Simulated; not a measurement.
# Pr4ScC: what a guessed cell relaxes into, part 4 of 4

Where does this trial cell of Pr4ScC go when cell and atoms are let free?

DFT PBE, scalar-relativistic, plane waves, PAW; 4f electrons in the core of a trivalent norm-conserving potential.

## 7. Outcome

This closing draws on all 4 parts. Changes of volume or cell count from the first structure of part 1.

```
                              quantity                                                                      value
symmetry at the end (tolerance 0.05 Å)                                                space group F-43m (No. 216)
                     conventional cell  a = 9.052 Å, b = 9.052 Å, c = 9.052 Å, α = 90.00°, β = 90.00°, γ = 90.00°
                                volume                                                              30.91 Å³/atom
              energy over the elements                                                              +1.38 eV/atom
                       gap on the mesh                                                               none (metal)
```

What this shows: The space group F-43m (No. 216) is kept, and the volume per atom grows by 13.0 % from the first guess. The formation energy is positive, so the separate elements lie lower. No finished test with a distortion of lower symmetry is shown, so the end may be a saddle point. Spin-orbit coupling is left out for Pr. The lanthanide's 4f electrons sit in the core of its potential, so it is trivalent by construction and shows no f bands or moments. Other magnetic orders were not searched.

Run times: 5 of the runs behind this (inputs of 6 atoms) took 7 s to 2 min of wall time each (median 38 s), on one thread of Arm Neoverse V2. For example: PBE single point (2 runs), 7 to 63 s each; PBE cell relaxation (2 runs), 36 s to 2 min each. Launch command: `dft run input.yaml --threads 1 --pin off --max-ram 2560MiB --backend cpu --events-out ev --progress --plain --runs-dir out`. This isn't a like-for-like benchmark. The hosts were shared, and the program was a development build.
